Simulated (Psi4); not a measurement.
# B3LYP/6-31G(d) (spherical functions) run of GaBH3ClO (SMILES O[B](Cl)[GaH2])

What is the vertical ionisation energy of GaBH3ClO at B3LYP/6-31G* (spherical functions)? 

The calculation is run with Psi4 1.11.

1 further run of the same task is left out (set aside as unsound or not needed).

**1. The molecule**

The species is GaBH3ClO (7 atoms), meant as a singlet with charge 0. SMILES: `O[B](Cl)[GaH2]`. The shape is that of a PBE0-D4/def2-TZVP optimisation. This is one conformer, not always the lowest.

Bond lengths: O1–B2 1.344 Å, B2–Cl3 1.789 Å, B2–Ga4 2.095 Å, O1–H5 0.965 Å, Ga4–H6 1.572 Å, Ga4–H7 1.572 Å. Angles: O1–B2–Cl3 118.4°, O1–B2–Ga4 123.4°, Cl3–B2–Ga4 118.3°, B2–O1–H5 114.1°, B2–Ga4–H6 121.3°, B2–Ga4–H7 121.3°, H6–Ga4–H7 117.4°.

**2. Energy and gradient at B3LYP/6-31G(d) (spherical functions)**

bclgah3o.py

```python
import psi4

psi4.set_memory('2200 MB')
psi4.set_num_threads(1)
psi4.core.set_output_file('output.dat', False)

mol = psi4.geometry("""
0 1
O     -0.845500    -1.229100     0.927100
B     -0.031900    -0.664900     0.017900
Cl     0.899000    -1.736200    -1.070500
Ga     0.202400     1.406200    -0.190800
H     -0.850900    -2.194300     0.905900
H     -0.691300     2.232500    -1.186100
H      1.318000     2.185900     0.596500
symmetry c1
""")

options = {'basis': '6-31G*', 'puream': True, 'e_convergence': 1e-09, 'd_convergence': 1e-08, 'scf_type': 'pk', 'dft_radial_points': 99, 'dft_spherical_points': 590}
psi4.set_options(options)

E, wfn = psi4.gradient('B3LYP', return_wfn=True)
psi4.oeprop(wfn, 'MAYER_INDICES', 'QUADRUPOLE', 'WIBERG_LOWDIN_INDICES')
print('gradient / Eh bohr^-1')
print(E.np.round(6))
print(f'energy = {wfn.energy():.10f} Eh')
```

On the command line:

```
$ python bclgah3o.py
```

output.dat:

```text
[...]
  Running in c1 symmetry.
[...]
  Nuclear repulsion =  275.852652829301860
[...]
  Multiplicity = 1
[...]
  Nalpha       = 32
  Nbeta        = 32
[...]
    Number of basis functions: 84
[...]
   @RKS iter   1: -2484.65998066738666   -1.56117e+00   3.59532e-02 ADIIS/DIIS
[...]
   @RKS iter  13: -2486.75855756803276   -1.27329e-11   7.74814e-09 DIIS
[...]
    Orbital Energies [Eh]
    ---------------------
    Doubly Occupied:
       1A   -372.558259     2A   -101.525898     3A    -45.953131
       4A    -40.710278     5A    -40.706390     6A    -40.706156
       7A    -19.190344     8A     -9.460177     9A     -7.220112
      10A     -7.215355    11A     -7.214354    12A     -6.822445
      13A     -5.520000    14A     -3.808759    15A     -3.797812
      16A     -3.796802    17A     -1.059985    18A     -0.840621
      19A     -0.838663    20A     -0.835448    21A     -0.833658
      22A     -0.830413    23A     -0.828383    24A     -0.592032
      25A     -0.477543    26A     -0.456461    27A     -0.401141
      28A     -0.399481    29A     -0.334285    30A     -0.333394
      31A     -0.302548    32A     -0.270956
[...]
  @RKS Final Energy: -2486.75855756803276
   => Energetics <=
    Nuclear Repulsion Energy =            275.8526528293018600
    One-Electron Energy =               -4006.8929986564626233
    Two-Electron Energy =                1338.6026349718474648
    DFT Exchange-Correlation Energy =     -94.3208467127197991
    Empirical Dispersion Energy =           0.0000000000000000
    VV10 Nonlocal Energy =                  0.0000000000000000
    Total Energy =                      -2486.7585575680332113
[...]
  -Total Gradient:
     Atom            X                  Y                   Z
    ------   -----------------  -----------------  -----------------
       1        0.002639696006    -0.007703987937    -0.003208656415
       2        0.001153007870    -0.003363225649    -0.001413763462
       3       -0.004077506216     0.004310815609     0.004749070511
       4        0.000799606167     0.002090374574    -0.000871244582
       5        0.000015973313     0.008076789610     0.000208313076
       6        0.001543969404    -0.001758077642     0.001863745539
       7       -0.002070006519    -0.001653106397    -0.001332721446
[...]
 Multipole Moments:
 ------------------------------------------------------------------------------------
     Multipole            Electronic (a.u.)      Nuclear  (a.u.)        Total (a.u.)
 ------------------------------------------------------------------------------------
 L = 1.  Multiply by 2.5417464519 to convert [e a0] to [Debye]
 Dipole X            :          0.7472179           -1.0240106           -0.2767927
 Dipole Y            :          3.9148593           -4.4198564           -0.5049972
 Dipole Z            :         -0.7395489            1.0399872            0.3004383
 Magnitude           :                                                    0.6495379
 L = 2.  Multiply by 1.3450342976 to convert [e a0^2] to [Debye ang]
 Quadrupole XX       :       -104.4095133           72.9664168          -31.4430965
 Quadrupole XY       :         25.8301440          -24.1931208            1.6370232
[...]
```

Standard output:

```text
gradient / Eh bohr^-1
[[ 2.640e-03 -7.704e-03 -3.209e-03]
 [ 1.153e-03 -3.363e-03 -1.414e-03]
 [-4.078e-03  4.311e-03  4.749e-03]
 [ 8.000e-04  2.090e-03 -8.710e-04]
 [ 1.600e-05  8.077e-03  2.080e-04]
 [ 1.544e-03 -1.758e-03  1.864e-03]
 [-2.070e-03 -1.653e-03 -1.333e-03]]
energy = -2486.7585575680 Eh
```

Wall time 27 s (1 thread of Intel Xeon Platinum 8259CL at 2.50GHz (Skylake/Cascade Lake), shared host); peak memory 1 GiB.

**3. The doublet cation at the same level**

job.json

```json
{
 "schema_name": "qcschema_input",
 "schema_version": 1,
 "molecule": {
  "schema_name": "qcschema_molecule",
  "schema_version": 2,
  "symbols": ["O", "B", "Cl", "Ga", "H", "H", "H"],
  "geometry": [-1.59776344, -2.32266238, 1.75196509, -0.06028226, -1.2564789, 0.0338261, 1.69886379, -3.2809425, -2.02295182, 0.38248057, 2.65733288, -0.36055974, -1.60796796, -4.14662604, 1.7119029, -1.30636767, 4.21881357, -2.24140416, 2.49065903, 4.13075234, 1.12722163],
  "molecular_charge": 1,
  "molecular_multiplicity": 2,
  "fix_symmetry": "c1"
 },
 "driver": "gradient",
 "model": {
  "method": "b3lyp",
  "basis": "6-31G*"
 },
 "keywords": {
  "reference": "uks",
  "puream": true,
  "e_convergence": 1e-09,
  "d_convergence": 1e-08,
  "scf_type": "pk",
  "dft_radial_points": 99,
  "dft_spherical_points": 590,
  "maxiter": 100
 }
}
```

On the command line:

```
$ psi4 --qcschema job.json -n 1 --memory 2200MB
```

stdout, shortened:

```text
[...]
  Running in c1 symmetry.
[...]
  Nuclear repulsion =  275.852652696018652
[...]
  Multiplicity = 2
[...]
  Nalpha       = 32
  Nbeta        = 31
[...]
    Number of basis functions: 84
[...]
   @UKS iter   1: -2484.19774730261543   -1.09894e+00   3.60469e-02 DIIS/ADIIS
[...]
   @UKS iter  17: -2486.40142070633101   -3.18323e-12   6.98699e-09 DIIS
[...]
   @S^2 Observed:                7.544696618E-01
[...]
  @UKS Final Energy: -2486.40142070633101
   => Energetics <=
    Nuclear Repulsion Energy =            275.8526526960186516
    One-Electron Energy =               -3991.5211456839110724
    Two-Electron Energy =                1323.3134036050980740
    DFT Exchange-Correlation Energy =     -94.0463313235365064
    Empirical Dispersion Energy =           0.0000000000000000
    VV10 Nonlocal Energy =                  0.0000000000000000
    Total Energy =                      -2486.4014207063305548
[...]
 Multipole Moments:
 ------------------------------------------------------------------------------------
     Multipole            Electronic (a.u.)      Nuclear  (a.u.)        Total (a.u.)
 ------------------------------------------------------------------------------------
 L = 1.  Multiply by 2.5417464519 to convert [e a0] to [Debye]
 Dipole X            :          0.8056764           -1.0240106           -0.2183342
 Dipole Y            :          4.1357775           -4.4198564           -0.2840789
 Dipole Z            :         -0.7995965            1.0399872            0.2403907
 Magnitude           :                                                    0.4314607
[...]
  -Total Gradient:
     Atom            X                  Y                   Z
    ------   -----------------  -----------------  -----------------
       1       -0.014148954616    -0.043551534480     0.014867168464
       2        0.013911736012     0.086458362374    -0.013416920516
       3        0.000498592697    -0.027373936739    -0.001344689100
       4       -0.007176491566    -0.047283651849     0.006849168984
       5        0.003396338240     0.010598246620    -0.003554037652
       6        0.008998087601     0.010396220849     0.004710255466
       7       -0.005474469504     0.010755613093    -0.008116316655
[...]
```

The result, in JSON:

```text
{
 "driver": "gradient",
 "model": {
  "method": "b3lyp",
  "basis": "6-31G*"
 },
 "success": true,
 "return_result": [-0.014148954616404502, -0.04355153447971147, 0.01486716846434194, 0.013911736011969475, 0.08645836237361826, -0.013416920515523317, 0.0004985926967477072, -0.02737393673917793, -0.001344689100396007, -0.0071764915663264095, -0.04728365184852079, 0.006849168983627067, 0.003396338239869727, 0.010598246620271506, -0.0035540376517207077, 0.008998087600597088, 0.0103962208493504, 0.004710255466158719, -0.005474469504210752, 0.010755613092663485, -0.008116316655012674],
 "properties": {
  "calcinfo_nbasis": 84,
  "calcinfo_nmo": 84,
  "calcinfo_nalpha": 32,
  "calcinfo_nbeta": 31,
  "calcinfo_natom": 7,
  "nuclear_repulsion_energy": 275.85265269601865,
  "return_energy": -2486.401420706331,
  "return_gradient": [-0.014148954616404502, -0.04355153447971147, 0.01486716846434194, 0.013911736011969475, 0.08645836237361826, -0.013416920515523317, 0.0004985926967477072, -0.02737393673917793, -0.001344689100396007, -0.0071764915663264095, -0.04728365184852079, 0.006849168983627067, 0.003396338239869727, 0.010598246620271506, -0.0035540376517207077, 0.008998087600597088, 0.0103962208493504, 0.004710255466158719, -0.005474469504210752, 0.010755613092663485, -0.008116316655012674],
  "scf_one_electron_energy": -3991.521145683911,
  "scf_two_electron_energy": 1323.313403605098,
  "scf_xc_energy": -94.0463313235365,
  "scf_dipole_moment": [-0.21833416008267725, -0.2840789060089435, 0.24039074074115985],
  "scf_total_energy": -2486.401420706331,
  "scf_total_gradient": [-0.014148954616404502, -0.04355153447971147, 0.01486716846434194, 0.013911736011969475, 0.08645836237361826, -0.013416920515523317, 0.0004985926967477072, -0.02737393673917793, -0.001344689100396007, -0.0071764915663264095, -0.04728365184852079, 0.006849168983627067, 0.003396338239869727, 0.010598246620271506, -0.0035540376517207077, 0.008998087600597088, 0.0103962208493504, 0.004710255466158719, -0.005474469504210752, 0.010755613092663485, -0.008116316655012674],
  "scf_iterations": 17
 }
}
```

It took 48 s on 1 thread of Intel Xeon Platinum 8259CL at 2.50GHz (Skylake/Cascade Lake), shared host; peak memory 1 GiB.

**4. Outcome**

At B3LYP/6-31G* (spherical functions):

```
                                          quantity           value
                    singlet GaBH3ClO: total energy  -2486.75856 Eh
                   singlet GaBH3ClO: dipole moment          1.65 D
                     singlet GaBH3ClO: HOMO energy        -7.37 eV
                     singlet GaBH3ClO: LUMO energy        -1.96 eV
                   singlet GaBH3ClO: HOMO–LUMO gap         5.42 eV
        singlet GaBH3ClO: largest force on an atom      0.450 eV/Å
                      doublet cation: total energy  -2486.40142 Eh
doublet cation: HOMO energy (highest over α and β)       -13.97 eV
 doublet cation: LUMO energy (lowest over α and β)       -12.05 eV
                              doublet cation: ⟨S²⟩           0.754
          doublet cation: largest force on an atom      4.556 eV/Å
vertical ionisation energy (to the doublet cation)        9.718 eV
```

Removing an electron at fixed nuclei costs 9.72 eV (224 kcal/mol). The largest force (singlet GaBH3ClO) is 0.45 eV/Å: the shape isn't a stationary point for this species at this level. −ε(HOMO) before ionisation, 7.37 eV, is 2.35 eV below this ionisation energy.
